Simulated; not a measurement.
**Si3TeW: from a guess to a relaxed structure**

Aim: relax a trial structure of Si3TeW and see where it ends.

Computed with an electronic-structure code (DFT PBE, scalar-relativistic, plane waves, PAW, unless a step's input says otherwise).

1 further run of the same task is left out (it didn't finish).

## 1. Starting point

It takes space group Pm-3m (No. 221, cubic). Conventional cell: a = 4.450 Å, b = 4.450 Å, c = 4.450 Å, α = 90.00°, β = 90.00°, γ = 90.00°. Si (site symmetry 4/mmm) has 2 W at 2.23 Å as nearest neighbours. Te (site symmetry m-3m) has 12 Si at 3.15 Å as nearest neighbours. W (site symmetry m-3m) has 6 Si at 2.23 Å as nearest neighbours.

As a file:

```
CELL_PARAMETERS angstrom
4.45022 0.00000 0.00000
0.00000 4.45022 0.00000
0.00000 0.00000 4.45022
ATOMIC_POSITIONS crystal
Si 0.00000 0.50000 0.50000
Si 0.50000 0.00000 0.50000
Si 0.50000 0.50000 0.00000
Te 0.00000 0.00000 0.00000
W 0.50000 0.50000 0.50000
```

The cell is invented: species swapped into a database cell of TbBPd3 (Pm-3m, No. 221), with Te on the Tb sites, W on the B sites and Si on the Pd sites. Its size is a rough estimate.

## 2. Probe: one point on a coarse mesh

Contents of input.yaml:

```yaml
crystal:
  lattice:
    - [4.45021609, 0.0, 0.0]
    - [0.0, 4.45021609, 0.0]
    - [0.0, 0.0, 4.45021609]
  atoms:
    - { symbol: Si, position: [0.0, 0.5, 0.5] }
    - { symbol: Si, position: [0.5, 0.0, 0.5] }
    - { symbol: Si, position: [0.5, 0.5, 0.0] }
    - { symbol: Te, position: [0.0, 0.0, 0.0] }
    - { symbol: W, position: [0.5, 0.5, 0.5] }
basis:
  ecutwfc: 420
kpoints:
  mp_grid: { grid: [4, 4, 4] }
hamiltonian:
  xc: pbe
scf:
  occupations: { method: gaussian, width: 0.1 }
  lower_state_search: "off"
output:
  forces: true
  stress: true
  eigenvalues: true
```

Started as:

```sh
$ dft run input.yaml --threads 1 --pin off --max-ram 2048MiB --backend cpu --events-out ev --progress --plain --runs-dir out
```

The program printed, shortened:

```text
[...]
SCF converged after 7 iterations
Free energy (F): -19266.424514 eV
[...]
E sigma→0 (E₀):  -19266.409991 eV
Entropy (-TS):   -0.029047 eV (-5.809 meV/atom)
Fermi energy:    12.457696 eV
[...]
--- Forces (eV/Å), atoms counted from 1 ---
  atom   1  Si     0.00000000     0.00000000    -0.00000000
  atom   2  Si    -0.00000000    -0.00000000     0.00000000
  atom   3  Si    -0.00000000     0.00000000     0.00000000
  atom   4  Te     0.00000000     0.00000000     0.00000000
  atom   5  W      0.00000000     0.00000000     0.00000000
[...]
--- Stress (GPa, compression-positive) ---
       35.336586      -0.000000       0.000000
        0.000000      35.336586       0.000000
        0.000000       0.000000      35.336586
  P = ⅓ Tr σ = 35.3366 GPa (353.366 kbar)
--- Band table (eV; the first three rows and the last of 10) ---
  k-point 0: bands = ["-59.9324", "-24.6386", "-24.6386", "-24.6361", "-24.6361", "-24.6361", "-24.5995", "-24.5995", "-24.5995", "-0.7960", "4.4551", "5.1336", "5.1336", "7.9738", "7.9738", "7.9738", "10.9562", "10.9562", "10.9562", "13.8339", "13.8339", "13.8339", "13.9477", "13.9477", [...]
[...]
```

Wall time 1.5 s (1 thread of Arm Neoverse V2, shared host); peak memory 0.33 GiB.

Read-out: pressure 35.3 GPa, largest force 0.00 eV/Å, gap on this mesh none (metal). A guess like this is first relaxed loosely on the coarse mesh.

[end of part 1 of 3]
